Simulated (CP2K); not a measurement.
# C2H4AlCl (SMILES C=[C]([AlH2])Cl): AM1

Aim: the vertical electron affinity of C2H4AlCl at AM1, from 2 runs. 

The calculation is run with CP2K 2026.2.

1 further run of the same task is left out (set aside as unsound or not needed).

## Step 1: Starting point

C2H4AlCl has 8 atoms, charge 0, and is taken as a singlet. As SMILES, `C=[C]([AlH2])Cl`. Geometry: a rough force-field guess.

Bond lengths: C1–C2 1.277 Å, C2–Al3 1.943 Å, C2–Cl4 1.757 Å, C1–H5 1.147 Å, C1–H6 1.095 Å, Al3–H7 1.616 Å, Al3–H8 1.642 Å. Angles: C1–C2–Al3 119.5°, C1–C2–Cl4 123.8°, Al3–C2–Cl4 116.7°, C2–C1–H5 119.7°, C2–C1–H6 126.0°, C2–Al3–H7 122.0°, C2–Al3–H8 121.2°, H5–C1–H6 114.2°, H7–Al3–H8 116.7°.

## Step 2: Energy and forces at AM1

molecule.inp reads:

```
&GLOBAL
  PROJECT molecule
  RUN_TYPE ENERGY_FORCE
  PRINT_LEVEL MEDIUM
&END GLOBAL

&FORCE_EVAL
  METHOD QS
  &DFT
    &QS
      METHOD AM1
      EPS_DEFAULT 1.0E-10
      &SE
        &COULOMB
          CUTOFF [angstrom] 50
          RC_RANGE [angstrom] 0
        &END COULOMB
        &EXCHANGE
          CUTOFF [angstrom] 50
          RC_RANGE [angstrom] 0
        &END EXCHANGE
      &END SE
    &END QS
    &POISSON
      PERIODIC NONE
      POISSON_SOLVER ANALYTIC
    &END POISSON
    &SCF
      SCF_GUESS ATOMIC
      EPS_SCF 1.0E-06
      MAX_SCF 40
      &OT
        MINIMIZER DIIS
        PRECONDITIONER FULL_SINGLE_INVERSE
      &END OT
      &OUTER_SCF
        EPS_SCF 1.0E-06
        MAX_SCF 10
      &END OUTER_SCF
    &END SCF
    &PRINT
      &MOMENTS
        PERIODIC F
        REFERENCE COM
        MAX_MOMENT 1
      &END MOMENTS
      &MO_CUBES
        NLUMO 5
        NHOMO -1
        WRITE_CUBE F
      &END MO_CUBES
      &HIRSHFELD OFF
      &END HIRSHFELD
    &END PRINT
  &END DFT
  &SUBSYS
    &CELL
      ABC 14.7 12.2 14.3
      PERIODIC NONE
    &END CELL
    &COORD
      SCALED T
      C    0.40021088   0.55917623   0.50132517
      C    0.46772109   0.50809426   0.46575874
      Al   0.57219048   0.47345492   0.54354895
      Cl   0.47329252   0.46708607   0.34814336
      H    0.33893197   0.58102049   0.45529021
      H    0.39588435   0.59065164   0.57287762
      H    0.57811565   0.51064344   0.65185664
      H    0.66106803   0.40934836   0.50050699
    &END COORD
  &END SUBSYS
  &PRINT
    &FORCES ON
    &END FORCES
  &END PRINT
&END FORCE_EVAL
```

The run is started by

```bash
$ OMP_NUM_THREADS=1 cp2k.psmp molecule.inp > molecule.out
```

The program printed:

```text
CP2K| version string:                                       CP2K version 2026.2
[...]
 GLOBAL| Method name                                                        CP2K
[...]
 GLOBAL| Run type                                                   ENERGY_FORCE
[...]
                             - Atoms:                                          8
[...]
                             - Spherical basis functions:                     20
[...]
 Number of electrons:                                                         22
[...]
     1 OT DIIS     0.80E-01    0.0     0.42342358       -22.4023321175 -2.24E+01
[...]
    18 OT DIIS     0.80E-01    0.0     0.00000075       -26.9345740302 -7.21E-11
  *** SCF run converged in    18 steps ***
  Core-core repulsion energy [eV]:                           1087.15544969459052
  Core Hamiltonian energy [eV]:                             -1149.34933861979425
  Two-electron integral energy [eV]:                        -1341.46628804926490
  Electronic energy [eV]:                                   -1820.08248264442659
  Total energy [eV]:                                         -732.92703294983642
  Atomic reference energy [eV]:                               734.39908754814792
  Heat of formation [kcal/mol]:                                33.94638816509519
[...]
 SE_DIPOLE| Moment [Debye]          0.47537136      -0.59086943      -1.41171571
 SE_DIPOLE| Derivative [a.u.]       0.00000000       0.00000000       0.00000000
 *** WARNING in qs_scf_post_se.F:140 :: Printing of MO cube files not ***
 *** implemented for Semi-Empirical method.                           ***
 ENERGY| Total FORCE_EVAL ( QS ) energy [hartree]            -26.934574030275577
 FORCES| Atomic forces [hartree/bohr]
 FORCES|   Atom     x               y               z               |f|
 FORCES|      1 -8.09732907E-02  4.56422720E-02  1.21038650E-04   9.29510917E-02
 FORCES|      2  1.10815875E-01 -5.75917495E-02 -1.27904578E-02   1.25541083E-01
 FORCES|      3  3.05432670E-03 -6.38033744E-04 -1.05628036E-02   1.10140283E-02
 FORCES|      4 -1.61848695E-03  7.34272621E-03  2.77045963E-02   2.87067898E-02
 FORCES|      5  1.43151021E-02 -3.79569849E-03  1.78227609E-02   2.31728350E-02
 FORCES|      6  8.90884752E-05 -2.23529449E-03  3.25057240E-03   3.94597252E-03
 FORCES|      7 -6.09017969E-03 -1.10447120E-02 -4.17443405E-02   4.36080946E-02
 FORCES|      8 -3.95924347E-02  2.23204900E-02  1.61986338E-02   4.82510197E-02
 FORCES| Sum    -3.33066907E-16  1.73472348E-16  6.10622664E-16
 FORCES| Total atomic force                                       7.16858603E-16
[...]
```

It took 0.72 s on 1 thread of Arm Neoverse V1, shared host.

## Step 3: The doublet anion, same level

gas.inp reads:

```
&GLOBAL
  PROJECT gas
  RUN_TYPE ENERGY_FORCE
  PRINT_LEVEL MEDIUM
&END

&FORCE_EVAL
  METHOD QS
  &DFT
    CHARGE -1
    MULTIPLICITY 2
    UKS T
    # Quickstep
    &QS
      METHOD AM1
      EPS_DEFAULT 1.0E-10
      &SE
        &COULOMB
          CUTOFF [angstrom] 50
          RC_RANGE [angstrom] 0
        &END
        &EXCHANGE
          CUTOFF [angstrom] 50
          RC_RANGE [angstrom] 0
        &END
      &END
    &END
    &POISSON
      PERIODIC NONE
      POISSON_SOLVER ANALYTIC
    &END
    # SCF settings
    &SCF
      SCF_GUESS ATOMIC
      EPS_SCF 1.0E-06
      MAX_SCF 40
      &OT
        MINIMIZER CG
        PRECONDITIONER FULL_SINGLE_INVERSE
      &END
      &OUTER_SCF
        EPS_SCF 1.0E-06
        MAX_SCF 10
      &END
    &END
    # extra output
    &PRINT
      &MOMENTS
        PERIODIC F
        REFERENCE COM
        MAX_MOMENT 1
      &END
      &MO_CUBES
        NLUMO 1
        NHOMO -1
        WRITE_CUBE F
      &END
      &HIRSHFELD OFF
      &END
    &END
  &END
  # atoms, cell and kinds
  &SUBSYS
    &CELL
      ABC 14.7 12.2 14.3
      PERIODIC NONE
    &END
    &COORD
      SCALED T
      C    0.40021088   0.55917623   0.50132517
      C    0.46772109   0.50809426   0.46575874
      Al   0.57219048   0.47345492   0.54354895
      Cl   0.47329252   0.46708607   0.34814336
      H    0.33893197   0.58102049   0.45529021
      H    0.39588435   0.59065164   0.57287762
      H    0.57811565   0.51064344   0.65185664
      H    0.66106803   0.40934836   0.50050699
    &END
  &END
  # extra output
  &PRINT
    &FORCES ON
    &END
  &END
&END
```

The run is started by

```bash
$ OMP_NUM_THREADS=1 cp2k.psmp gas.inp > gas.out
```

The program printed:

```text
CP2K| version string:                                       CP2K version 2026.2
[...]
 GLOBAL| Method name                                                        CP2K
[...]
 GLOBAL| Run type                                                   ENERGY_FORCE
[...]
                             - Atoms:                                          8
[...]
                             - Spherical basis functions:                     20
[...]
 Number of electrons:                                                         12
[...]
     1 OT CG       0.80E-01    0.0     0.19664039       -22.7816572204 -2.28E+01
[...]
    26 OT CG       0.47E+00    0.0     0.00000078       -26.9922075422 -1.52E-10
  *** SCF run converged in    26 steps ***
  Core-core repulsion energy [eV]:                           1087.15544969459052
  Core Hamiltonian energy [eV]:                             -1170.19622146992242
  Two-electron integral energy [eV]:                        -1302.90909758028897
  Electronic energy [eV]:                                   -1821.65077026006679
  Total energy [eV]:                                         -734.49532056547639
  Atomic reference energy [eV]:                               734.39908754814792
  Heat of formation [kcal/mol]:                                -2.21918627493871
[...]
 SE_DIPOLE| Moment [Debye]          4.19364926      -1.00658617       4.09724676
 SE_DIPOLE| Derivative [a.u.]       0.00000000       0.00000000       0.00000000
 *** WARNING in qs_scf_post_se.F:140 :: Printing of MO cube files not ***
 *** implemented for Semi-Empirical method.                           ***
 ENERGY| Total FORCE_EVAL ( QS ) energy [hartree]            -26.992207542231000
 FORCES| Atomic forces [hartree/bohr]
 FORCES|   Atom     x               y               z               |f|
 FORCES|      1 -9.03058480E-02  4.93659125E-02 -5.66005453E-06   1.02918121E-01
 FORCES|      2  1.20827703E-01 -5.75376896E-02  2.05184622E-04   1.33828105E-01
 FORCES|      3  1.23899988E-03 -2.10299224E-03 -1.02893655E-02   1.05749108E-02
 FORCES|      4 -3.49422971E-03  5.18191101E-03  1.67924265E-02   1.79177965E-02
 FORCES|      5  1.47656377E-02 -3.71782069E-03  1.84114576E-02   2.38920074E-02
 FORCES|      6  1.69533420E-03 -3.50565912E-03  7.32501562E-04   3.96236829E-03
 FORCES|      7 -5.28498657E-03 -1.08185245E-02 -4.22839586E-02   4.39648122E-02
 FORCES|      8 -3.94426104E-02  2.31348627E-02  1.64374138E-02   4.85914597E-02
 FORCES| Sum     5.55111512E-17  2.63677968E-16 -1.45716772E-16
 FORCES| Total atomic force                                       3.06334681E-16
[...]
```

Run time: 1.7 s. Hardware: 1 thread of Arm Neoverse V1, shared host.

## Step 4: What came out

Level: AM1.

```
                                                   quantity          value
                             singlet C2H4AlCl: total energy   -26.93457 Eh
                            singlet C2H4AlCl: dipole moment         1.60 D
singlet C2H4AlCl: heat of formation at this unrelaxed shape  33.9 kcal/mol
                 singlet C2H4AlCl: largest force on an atom     6.456 eV/Å
                                doublet anion: total energy   -26.99221 Eh
   doublet anion: heat of formation at this unrelaxed shape  -2.2 kcal/mol
                    doublet anion: largest force on an atom     6.882 eV/Å
          vertical electron affinity (to the doublet anion)       1.568 eV
```

What this shows: At fixed nuclei the extra electron is bound by 1.57 eV (36 kcal/mol). A minimal valence basis can't be trusted even for the sign of an electron affinity.
